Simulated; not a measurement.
# BiRu (zincblende): from the first guess to the electronic structure

What volume does BiRu (zincblende) take, and is it a metal or an insulator at this level? The pressure is brought towards zero step by step, and the electronic structure follows. This structure was made by substitution into a known type, so it needn't be the compound's stable form.

Method: DFT r²SCAN, scalar-relativistic, plane waves, PAW (the target; the first runs use scalar-relativistic PBE).

1 further run of the same task is left out (it didn't finish). Runs told in other sessions of the task aren't counted.

**1. The structure to begin with**

It takes space group F-43m (No. 216, cubic). The conventional cell has a = 5.545 Å, b = 5.545 Å, c = 5.545 Å, α = 90.00°, β = 90.00°, γ = 90.00°. Ru (site symmetry -43m) is surrounded by 4 Bi at 2.40 Å. Bi (site symmetry -43m) is surrounded by 4 Ru at 2.40 Å.

As a file:

```xyz
2
Lattice="0.0000 2.7727 2.7727 2.7727 0.0000 2.7727 2.7727 2.7727 0.0000" Properties=species:S:1:pos:R:3 pbc="T T T"
Ru    0.0000    0.0000    0.0000
Bi    1.3863    1.3863    1.3863
```

**2. At the starting volume (PBE, 6×6×6 mesh)**

input.yaml reads:

```yaml
crystal:
  lattice:
    - [0.0, 2.7726503932, 2.7726503932]
    - [2.7726503932, 0.0, 2.7726503932]
    - [2.7726503932, 2.7726503932, 0.0]
  atoms:
    - { symbol: Ru, position: [0.0, 0.0, 0.0] }
    - { symbol: Bi, position: [0.25, 0.25, 0.25] }
basis:
  ecutwfc: 420
  ecutrho_ratio: 4
kpoints:
  mp_grid: { grid: [6, 6, 6] }
hamiltonian:
  xc: pbe
scf:
  occupations: { method: gaussian, width: 0.05 }
output:
  forces: true
  stress: true
  eigenvalues: true
```

Run with:

```bash
$ dft run input.yaml --threads 2 --pin off --max-ram 2662MiB --backend cpu --events-out ev --progress --plain --runs-dir out
```

What it wrote, shortened:

```text
Warning: RAYON_NUM_THREADS=2 ignored (pool sized by the plan → 2); use --threads N
[...]
Pseudopotentials: kind: paw
Pseudopotential: Ru, paw, valence charge 16, recommended cutoff 420 eV (normal), Ru.paw
Pseudopotential: Bi, paw, valence charge 15, recommended cutoff 420 eV (normal), Bi.paw
Functional definition: PBE
[...]
Crystal: 2 atoms, lattice volume = 42.630 Å³
Basis set: ecut = 420 eV, 869 PW (Γ), exchange–correlation on 54×54×54 points (8 copies of the dense FFT grid, shifted against one another)
Bands: 20, of which v1, the nominal top of the filled ones, is band 16 counted from 1 (15 counted from 0)
Symmetry: 24 space group operations
Space group: F-43m (ITA 216), of the structure as read, at distance tolerance 3.5e-5 Å
k-points: 16 of 216 (time reversal used)
[...]
SCF iter   1: F=—  HF=-18271.934873 eV  |F-HF|=—  |Δ(HF+E_count)|=         —  Δρ=6.35e-3  dr2=6.36e-3  ethr=1.77e-3  ⟨swp⟩=6.3  Hψ=1458  notcnv=0
[...]
SCF iter   7: F=-18271.935949 eV  HF=-18271.935949 eV  |F-HF|=1.52e-9  |Δ(HF+E_count)|=   4.85e-8  Δρ=2.97e-6  dr2=4.25e-9  ethr=3.23e-10  ⟨swp⟩=6.8  Hψ=1227  notcnv=0
[...]
SCF converged after 7 iterations
Free energy (F): -18271.935949 eV
[...]
E sigma→0 (E₀):  -18271.933903 eV
Entropy (-TS):   -0.004092 eV (-2.046 meV/atom)
Fermi energy:    15.628055 eV
[...]
--- Forces (eV/Å), atoms counted from 1 ---
  atom   1  Ru     0.00000000     0.00000000     0.00000000
  atom   2  Bi    -0.00000000     0.00000000     0.00000000
[...]
--- Stress (GPa, compression-positive) ---
       44.216434       0.000000       0.000000
        0.000000      44.216434      -0.000000
        0.000000      -0.000000      44.216434
  P = ⅓ Tr σ = 44.2164 GPa (442.164 kbar)
--- Band table (eV; the first three rows and the last of 16) ---
  k-point 0: bands = ["-56.1298", "-26.3384", "-26.3384", "-26.3384", "-7.1098", "-7.1098", "-7.1098", "-7.0781", "-7.0781", "2.7232", "11.9134", "11.9134", "11.9134", "14.3594", "14.3594", "20.1272", "22.7578", "22.7578", "22.7578", "24.3392"]
[...]
```

It took 0.77 s on 2 threads of Arm Neoverse V2, shared host; peak memory 0.29 GiB.

In short: volume 21.315 Å³/atom, pressure 44.22 GPa, a metal on this mesh.

**3. Volume 23.873 Å³/atom (PBE, 6×6×6 mesh)**

Edit input.yaml of step 2 so:

```diff
@@ -2,5 +2,5 @@
   lattice:
-    - [0.0, 2.7726503932, 2.7726503932]
-    - [2.7726503932, 0.0, 2.7726503932]
-    - [2.7726503932, 2.7726503932, 0.0]
+    - [0.0, 2.8793941626, 2.8793941626]
+    - [2.8793941626, 0.0, 2.8793941626]
+    - [2.8793941626, 2.8793941626, 0.0]
   atoms:
```

Run with:

```bash
$ dft run input.yaml --threads 2 --pin off --max-ram 2662MiB --backend cpu --events-out ev --progress --plain --runs-dir out
```

What it wrote, shortened:

```text
Warning: RAYON_NUM_THREADS=2 ignored (pool sized by the plan → 2); use --threads N
[...]
Pseudopotentials: kind: paw
Pseudopotential: Ru, paw, valence charge 16, recommended cutoff 420 eV (normal), Ru.paw
Pseudopotential: Bi, paw, valence charge 15, recommended cutoff 420 eV (normal), Bi.paw
Functional definition: PBE
[...]
Crystal: 2 atoms, lattice volume = 47.746 Å³
Basis set: ecut = 420 eV, 941 PW (Γ), exchange–correlation on 60×60×60 points (8 copies of the dense FFT grid, shifted against one another)
Bands: 20, of which v1, the nominal top of the filled ones, is band 16 counted from 1 (15 counted from 0)
Symmetry: 24 space group operations
Space group: F-43m (ITA 216), of the structure as read, at distance tolerance 3.6e-5 Å
k-points: 16 of 216 (time reversal used)
[...]
SCF iter   1: F=—  HF=-18272.929831 eV  |F-HF|=—  |Δ(HF+E_count)|=         —  Δρ=3.95e-3  dr2=2.70e-3  ethr=1.77e-3  ⟨swp⟩=5.6  Hψ=1412  notcnv=0
[...]
SCF iter   6: F=-18272.931217 eV  HF=-18272.931217 eV  |F-HF|=4.54e-8  |Δ(HF+E_count)|=   1.43e-7  Δρ=1.24e-5  dr2=9.04e-8  ethr=3.23e-10  ⟨swp⟩=6.1  Hψ=1498  notcnv=0
[...]
SCF converged after 6 iterations
Free energy (F): -18272.931217 eV
[...]
E sigma→0 (E₀):  -18272.929387 eV
Entropy (-TS):   -0.003659 eV (-1.829 meV/atom)
Fermi energy:    13.415878 eV
[...]
--- Forces (eV/Å), atoms counted from 1 ---
  atom   1  Ru     0.00000000    -0.00000000     0.00000000
  atom   2  Bi    -0.00000000     0.00000000     0.00000000
[...]
--- Stress (GPa, compression-positive) ---
       20.324192       0.000000       0.000000
        0.000000      20.324192      -0.000000
        0.000000      -0.000000      20.324192
  P = ⅓ Tr σ = 20.3242 GPa (203.242 kbar)
--- Band table (eV; the first three rows and the last of 16) ---
  k-point 0: bands = ["-58.2478", "-28.3929", "-28.3929", "-28.3929", "-9.0971", "-9.0971", "-9.0971", "-9.0575", "-9.0575", "1.1717", "10.1537", "10.1537", "10.1537", "12.3625", "12.3625", "17.4227", "19.6928", "19.6928", "19.6928", "21.5463"]
[...]
```

It took 0.79 s on 2 threads of Arm Neoverse V2, shared host; peak memory 0.3 GiB.

This gives: volume 23.873 Å³/atom, pressure 20.32 GPa, no gap.

**4. Next volume: 26.738 Å³/atom (PBE, 6×6×6 mesh)**

Edit input.yaml of step 3 so:

```diff
@@ -2,5 +2,5 @@
   lattice:
-    - [0.0, 2.8793941626, 2.8793941626]
-    - [2.8793941626, 0.0, 2.8793941626]
-    - [2.8793941626, 2.8793941626, 0.0]
+    - [0.0, 2.9902474412, 2.9902474412]
+    - [2.9902474412, 0.0, 2.9902474412]
+    - [2.9902474412, 2.9902474412, 0.0]
   atoms:
```

Run with:

```bash
$ dft run input.yaml --threads 2 --pin off --max-ram 2662MiB --backend cpu --events-out ev --progress --plain --runs-dir out
```

What it wrote, shortened:

```text
Warning: RAYON_NUM_THREADS=2 ignored (pool sized by the plan → 2); use --threads N
[...]
Pseudopotentials: kind: paw
Pseudopotential: Ru, paw, valence charge 16, recommended cutoff 420 eV (normal), Ru.paw
Pseudopotential: Bi, paw, valence charge 15, recommended cutoff 420 eV (normal), Bi.paw
Functional definition: PBE
[...]
Crystal: 2 atoms, lattice volume = 53.475 Å³
Basis set: ecut = 420 eV, 1037 PW (Γ), exchange–correlation on 60×60×60 points (8 copies of the dense FFT grid, shifted against one another)
Bands: 20, of which v1, the nominal top of the filled ones, is band 16 counted from 1 (15 counted from 0)
Symmetry: 24 space group operations
Space group: F-43m (ITA 216), of the structure as read, at distance tolerance 3.8e-5 Å
k-points: 16 of 216 (time reversal used)
[...]
SCF iter   1: F=—  HF=-18273.359262 eV  |F-HF|=—  |Δ(HF+E_count)|=         —  Δρ=2.24e-3  dr2=1.44e-3  ethr=1.77e-3  ⟨swp⟩=5.7  Hψ=1414  notcnv=0
[...]
SCF iter   6: F=-18273.361368 eV  HF=-18273.361368 eV  |F-HF|=4.61e-9  |Δ(HF+E_count)|=   1.61e-8  Δρ=3.09e-6  dr2=6.76e-9  ethr=3.23e-10  ⟨swp⟩=7.4  Hψ=1463  notcnv=0
[...]
SCF converged after 6 iterations
Free energy (F): -18273.361368 eV
[...]
E sigma→0 (E₀):  -18273.359602 eV
Entropy (-TS):   -0.003532 eV (-1.766 meV/atom)
Fermi energy:    11.448594 eV
[...]
--- Forces (eV/Å), atoms counted from 1 ---
  atom   1  Ru     0.00000000     0.00000000     0.00000000
  atom   2  Bi    -0.00000000     0.00000000     0.00000000
[...]
--- Stress (GPa, compression-positive) ---
        5.221108      -0.000000       0.000000
       -0.000000       5.221108      -0.000000
        0.000000      -0.000000       5.221108
  P = ⅓ Tr σ = 5.2211 GPa (52.211 kbar)
--- Band table (eV; the first three rows and the last of 16) ---
  k-point 0: bands = ["-60.1467", "-30.2458", "-30.2458", "-30.2458", "-10.9084", "-10.9084", "-10.9084", "-10.8719", "-10.8719", "-0.2239", "8.5879", "8.5879", "8.5879", "10.5818", "10.5818", "14.9479", "16.9162", "16.9162", "16.9162", "19.0614"]
[...]
```

Wall time 0.83 s (2 threads of Arm Neoverse V2, shared host); peak memory 0.31 GiB.

Read off: volume 26.738 Å³/atom, pressure 5.22 GPa, a metal on this mesh.

**5. Stepping to 28.336 Å³/atom (PBE, 6×6×6 mesh)**

Edit input.yaml of step 4 so:

```diff
@@ -2,5 +2,5 @@
   lattice:
-    - [0.0, 2.9902474412, 2.9902474412]
-    - [2.9902474412, 0.0, 2.9902474412]
-    - [2.9902474412, 2.9902474412, 0.0]
+    - [0.0, 3.0486972426, 3.0486972426]
+    - [3.0486972426, 0.0, 3.0486972426]
+    - [3.0486972426, 3.0486972426, 0.0]
   atoms:
```

Run with:

```bash
$ dft run input.yaml --threads 2 --pin off --max-ram 2662MiB --backend cpu --events-out ev --progress --plain --runs-dir out
```

What it wrote, shortened:

```text
Warning: RAYON_NUM_THREADS=2 ignored (pool sized by the plan → 2); use --threads N
[...]
Pseudopotentials: kind: paw
Pseudopotential: Ru, paw, valence charge 16, recommended cutoff 420 eV (normal), Ru.paw
Pseudopotential: Bi, paw, valence charge 15, recommended cutoff 420 eV (normal), Bi.paw
Functional definition: PBE
[...]
Crystal: 2 atoms, lattice volume = 56.673 Å³
Basis set: ecut = 420 eV, 1067 PW (Γ), exchange–correlation on 60×60×60 points (8 copies of the dense FFT grid, shifted against one another)
Bands: 20, of which v1, the nominal top of the filled ones, is band 16 counted from 1 (15 counted from 0)
Symmetry: 24 space group operations
Space group: F-43m (ITA 216), of the structure as read, at distance tolerance 3.8e-5 Å
k-points: 16 of 216 (time reversal used)
[...]
SCF iter   1: F=—  HF=-18273.408304 eV  |F-HF|=—  |Δ(HF+E_count)|=         —  Δρ=1.90e-3  dr2=1.61e-3  ethr=1.77e-3  ⟨swp⟩=5.5  Hψ=1395  notcnv=0
[...]
SCF iter   6: F=-18273.410262 eV  HF=-18273.410263 eV  |F-HF|=8.19e-9  |Δ(HF+E_count)|=   3.20e-8  Δρ=3.71e-6  dr2=1.01e-8  ethr=1.62e-10  ⟨swp⟩=4.8  Hψ=1358  notcnv=0
[...]
SCF converged after 6 iterations
Free energy (F): -18273.410262 eV
[...]
E sigma→0 (E₀):  -18273.408460 eV
Entropy (-TS):   -0.003604 eV (-1.802 meV/atom)
Fermi energy:    10.530576 eV
[...]
--- Forces (eV/Å), atoms counted from 1 ---
  atom   1  Ru     0.00000000     0.00000000     0.00000000
  atom   2  Bi    -0.00000000     0.00000000     0.00000000
[...]
--- Stress (GPa, compression-positive) ---
       -0.033462       0.000000       0.000000
       -0.000000      -0.033462      -0.000000
        0.000000      -0.000000      -0.033462
  P = ⅓ Tr σ = -0.0335 GPa (-0.335 kbar)
--- Band table (eV; the first three rows and the last of 16) ---
  k-point 0: bands = ["-61.0389", "-31.1201", "-31.1201", "-31.1201", "-11.7735", "-11.7735", "-11.7735", "-11.7406", "-11.7406", "-0.8870", "7.8544", "7.8544", "7.8544", "9.7454", "9.7454", "13.7659", "15.6081", "15.6081", "15.6081", "17.8950"]
[...]
```

Wall time 0.86 s (2 threads of Arm Neoverse V2, shared host); peak memory 0.31 GiB.

This gives: volume 28.336 Å³/atom, pressure -0.03 GPa, a metal on this mesh.

**6. First run at r²SCAN**

Edit input.yaml of step 5 so:

```diff
@@ -9,8 +9,8 @@
 basis:
-  ecutwfc: 420
+  ecutwfc: 500
   ecutrho_ratio: 4
 kpoints:
-  mp_grid: { grid: [6, 6, 6] }
+  mp_grid: { grid: [10, 10, 10] }
 hamiltonian:
-  xc: pbe
+  xc: r2scan
 scf:
```

Run with:

```bash
$ dft run input.yaml --threads 2 --pin off --max-ram 2662MiB --backend cpu --events-out ev --progress --plain --runs-dir out
```

What it wrote, shortened:

```text
Warning: RAYON_NUM_THREADS=2 ignored (pool sized by the plan → 2); use --threads N
[...]
Pseudopotentials: kind: paw
Pseudopotential: Ru, paw, valence charge 16, recommended cutoff 500 eV (meta_gga), Ru.paw
Pseudopotential: Bi, paw, valence charge 15, recommended cutoff 500 eV (meta_gga), Bi.paw
Functional definition: r2SCAN
[...]
Crystal: 2 atoms, lattice volume = 56.673 Å³
Basis set: ecut = 500 eV, 1459 PW (Γ), exchange–correlation on 128×128×128 points (64 copies of the dense FFT grid, shifted against one another)
Bands: 20, of which v1, the nominal top of the filled ones, is band 16 counted from 1 (15 counted from 0)
Symmetry: 24 space group operations
Space group: F-43m (ITA 216), of the structure as read, at distance tolerance 3.8e-5 Å
k-points: 47 of 1000 (time reversal used)
[...]
SCF iter   1: F=—  HF=-18299.948084 eV  |F-HF|=—  |Δ(HF+E_count)|=         —  Δρ=6.03e-3  dr2=9.39e-3  dr2_τ=1.62e-2  ethr=1.77e-3  ⟨swp⟩=6.0  Hψ=4233  notcnv=0
[...]
SCF iter   7: F=-18299.960003 eV  HF=-18299.960003 eV  |F-HF|=2.20e-9  |Δ(HF+E_count)|=   4.03e-8  Δρ=8.33e-6  dr2=1.91e-8  dr2_τ=4.25e-9  ethr=3.23e-10  ⟨swp⟩=8.3  Hψ=4566  notcnv=0
[...]
SCF converged after 7 iterations
Free energy (F): -18299.960003 eV
[...]
E sigma→0 (E₀):  -18299.959503 eV
Entropy (-TS):   -0.001001 eV (-0.500 meV/atom)
Fermi energy:    10.411311 eV
[...]
--- Forces (eV/Å), atoms counted from 1 ---
  atom   1  Ru     0.00000000    -0.00000000     0.00000000
  atom   2  Bi    -0.00000000     0.00000000     0.00000000
[...]
--- Stress (GPa, compression-positive) ---
       -2.062641      -0.000000       0.000000
       -0.000000      -2.062641      -0.000000
        0.000000      -0.000000      -2.062641
  P = ⅓ Tr σ = -2.0626 GPa (-20.626 kbar)
--- Band table (eV; the first three rows and the last of 47) ---
  k-point 0: bands = ["-63.2878", "-32.6025", "-32.6025", "-32.6025", "-12.6258", "-12.6258", "-12.6258", "-12.5885", "-12.5885", "-1.4324", "7.5951", "7.5951", "7.5951", "9.5147", "9.5147", "14.1126", "15.7258", "15.7258", "15.7258", "18.1652"]
[...]
```

Run time: 5.8 s. Hardware: 2 threads of Arm Neoverse V2, shared host; peak memory 0.51 GiB.

This gives: volume 28.336 Å³/atom, pressure -2.06 GPa, no gap.

**7. Next volume: 27.947 Å³/atom**

Edit input.yaml of step 6 so:

```diff
@@ -2,5 +2,5 @@
   lattice:
-    - [0.0, 3.0486972426, 3.0486972426]
-    - [3.0486972426, 0.0, 3.0486972426]
-    - [3.0486972426, 3.0486972426, 0.0]
+    - [0.0, 3.0346585448, 3.0346585448]
+    - [3.0346585448, 0.0, 3.0346585448]
+    - [3.0346585448, 3.0346585448, 0.0]
   atoms:
```

Run with:

```bash
$ dft run input.yaml --threads 2 --pin off --max-ram 2662MiB --backend cpu --events-out ev --progress --plain --runs-dir out
```

What it wrote, shortened:

```text
Warning: RAYON_NUM_THREADS=2 ignored (pool sized by the plan → 2); use --threads N
[...]
Pseudopotentials: kind: paw
Pseudopotential: Ru, paw, valence charge 16, recommended cutoff 500 eV (meta_gga), Ru.paw
Pseudopotential: Bi, paw, valence charge 15, recommended cutoff 500 eV (meta_gga), Bi.paw
Functional definition: r2SCAN
[...]
Crystal: 2 atoms, lattice volume = 55.893 Å³
Basis set: ecut = 500 eV, 1411 PW (Γ), exchange–correlation on 128×128×128 points (64 copies of the dense FFT grid, shifted against one another)
Bands: 20, of which v1, the nominal top of the filled ones, is band 16 counted from 1 (15 counted from 0)
Symmetry: 24 space group operations
Space group: F-43m (ITA 216), of the structure as read, at distance tolerance 3.8e-5 Å
k-points: 47 of 1000 (time reversal used)
[...]
SCF iter   1: F=—  HF=-18299.955066 eV  |F-HF|=—  |Δ(HF+E_count)|=         —  Δρ=5.99e-3  dr2=9.34e-3  dr2_τ=1.63e-2  ethr=1.77e-3  ⟨swp⟩=6.1  Hψ=4236  notcnv=0
[...]
SCF iter   7: F=-18299.967398 eV  HF=-18299.967398 eV  |F-HF|=1.86e-9  |Δ(HF+E_count)|=   2.87e-8  Δρ=8.36e-6  dr2=2.19e-8  dr2_τ=3.59e-9  ethr=3.23e-10  ⟨swp⟩=8.3  Hψ=4571  notcnv=0
[...]
SCF converged after 7 iterations
Free energy (F): -18299.967398 eV
[...]
E sigma→0 (E₀):  -18299.966913 eV
Entropy (-TS):   -0.000971 eV (-0.485 meV/atom)
Fermi energy:    10.622279 eV
[...]
--- Forces (eV/Å), atoms counted from 1 ---
  atom   1  Ru     0.00000000    -0.00000000    -0.00000000
  atom   2  Bi    -0.00000000     0.00000000     0.00000000
[...]
--- Stress (GPa, compression-positive) ---
       -0.963161      -0.000000       0.000000
        0.000000      -0.963161      -0.000000
        0.000000      -0.000000      -0.963161
  P = ⅓ Tr σ = -0.9632 GPa (-9.632 kbar)
--- Band table (eV; the first three rows and the last of 47) ---
  k-point 0: bands = ["-63.0783", "-32.3973", "-32.3973", "-32.3973", "-12.4244", "-12.4244", "-12.4244", "-12.3861", "-12.3861", "-1.2787", "7.7652", "7.7652", "7.7652", "9.7106", "9.7106", "14.3946", "16.0348", "16.0348", "16.0348", "18.4401"]
[...]
```

Wall time 5.8 s (2 threads of Arm Neoverse V2, shared host); peak memory 0.51 GiB.

In short: volume 27.947 Å³/atom, pressure -0.96 GPa, metallic.

**8. Next volume: 27.628 Å³/atom**

Edit input.yaml of step 7 so:

```diff
@@ -2,5 +2,5 @@
   lattice:
-    - [0.0, 3.0346585448, 3.0346585448]
-    - [3.0346585448, 0.0, 3.0346585448]
-    - [3.0346585448, 3.0346585448, 0.0]
+    - [0.0, 3.0230893931, 3.0230893931]
+    - [3.0230893931, 0.0, 3.0230893931]
+    - [3.0230893931, 3.0230893931, 0.0]
   atoms:
```

Run with:

```bash
$ dft run input.yaml --threads 2 --pin off --max-ram 2662MiB --backend cpu --events-out ev --progress --plain --runs-dir out
```

What it wrote, shortened:

```text
Warning: RAYON_NUM_THREADS=2 ignored (pool sized by the plan → 2); use --threads N
[...]
Pseudopotentials: kind: paw
Pseudopotential: Ru, paw, valence charge 16, recommended cutoff 500 eV (meta_gga), Ru.paw
Pseudopotential: Bi, paw, valence charge 15, recommended cutoff 500 eV (meta_gga), Bi.paw
Functional definition: r2SCAN
[...]
Crystal: 2 atoms, lattice volume = 55.256 Å³
Basis set: ecut = 500 eV, 1411 PW (Γ), exchange–correlation on 128×128×128 points (64 copies of the dense FFT grid, shifted against one another)
Bands: 20, of which v1, the nominal top of the filled ones, is band 16 counted from 1 (15 counted from 0)
Symmetry: 24 space group operations
Space group: F-43m (ITA 216), of the structure as read, at distance tolerance 3.8e-5 Å
k-points: 47 of 1000 (time reversal used)
[...]
SCF iter   1: F=—  HF=-18299.956659 eV  |F-HF|=—  |Δ(HF+E_count)|=         —  Δρ=5.96e-3  dr2=9.35e-3  dr2_τ=1.65e-2  ethr=1.77e-3  ⟨swp⟩=6.1  Hψ=4226  notcnv=0
[...]
SCF iter   7: F=-18299.969317 eV  HF=-18299.969317 eV  |F-HF|=1.84e-9  |Δ(HF+E_count)|=   2.02e-8  Δρ=9.09e-6  dr2=2.57e-8  dr2_τ=4.17e-9  ethr=3.23e-10  ⟨swp⟩=8.4  Hψ=4580  notcnv=0
[...]
SCF converged after 7 iterations
Free energy (F): -18299.969317 eV
[...]
E sigma→0 (E₀):  -18299.968842 eV
Entropy (-TS):   -0.000950 eV (-0.475 meV/atom)
Fermi energy:    10.799211 eV
[...]
--- Forces (eV/Å), atoms counted from 1 ---
  atom   1  Ru     0.00000000    -0.00000000    -0.00000000
  atom   2  Bi    -0.00000000     0.00000000     0.00000000
[...]
--- Stress (GPa, compression-positive) ---
        0.005182       0.000000       0.000000
        0.000000       0.005182      -0.000000
        0.000000      -0.000000       0.005182
  P = ⅓ Tr σ = 0.0052 GPa (0.052 kbar)
--- Band table (eV; the first three rows and the last of 47) ---
  k-point 0: bands = ["-62.9026", "-32.2253", "-32.2253", "-32.2253", "-12.2559", "-12.2559", "-12.2559", "-12.2169", "-12.2169", "-1.1501", "7.9078", "7.9078", "7.9078", "9.8748", "9.8748", "14.6303", "16.2937", "16.2937", "16.2937", "18.6706"]
[...]
```

Wall time 5.7 s (2 threads of Arm Neoverse V2, shared host); peak memory 0.5 GiB.

This gives: volume 27.628 Å³/atom, pressure 0.01 GPa, no gap.

**9. Pressure against volume so far**

| step | level | mesh | relaxed | volume (Å³/atom) | pressure (GPa) |
| --- | --- | --- | --- | --- | --- |
| 2 | PBE | 6×6×6 | nothing | 21.315 | 44.22 |
| 3 | PBE | 6×6×6 | nothing | 23.873 | 20.32 |
| 4 | PBE | 6×6×6 | nothing | 26.738 | 5.22 |
| 5 | PBE | 6×6×6 | nothing | 28.336 | -0.03 |
| 6 | r²SCAN | 10×10×10 | nothing | 28.336 | -2.06 |
| 7 | r²SCAN | 10×10×10 | nothing | 27.947 | -0.96 |
| 8 | r²SCAN | 10×10×10 | nothing | 27.628 | 0.01 |

How the cell compares, before and after:

| cell as typed | before | after | change |
| --- | --- | --- | --- |
| a (Å) | 3.921 | 4.275 | +9.0 % |
| b (Å) | 3.921 | 4.275 | +9.0 % |
| c (Å) | 3.921 | 4.275 | +9.0 % |
| volume (Å³/atom) | 21.315 | 27.628 | +29.6 % |
| shortest distance (Å) | 2.401 | 2.618 | +9.0 % |
| space group | F-43m | F-43m | same |

[end of part 1 of 2]
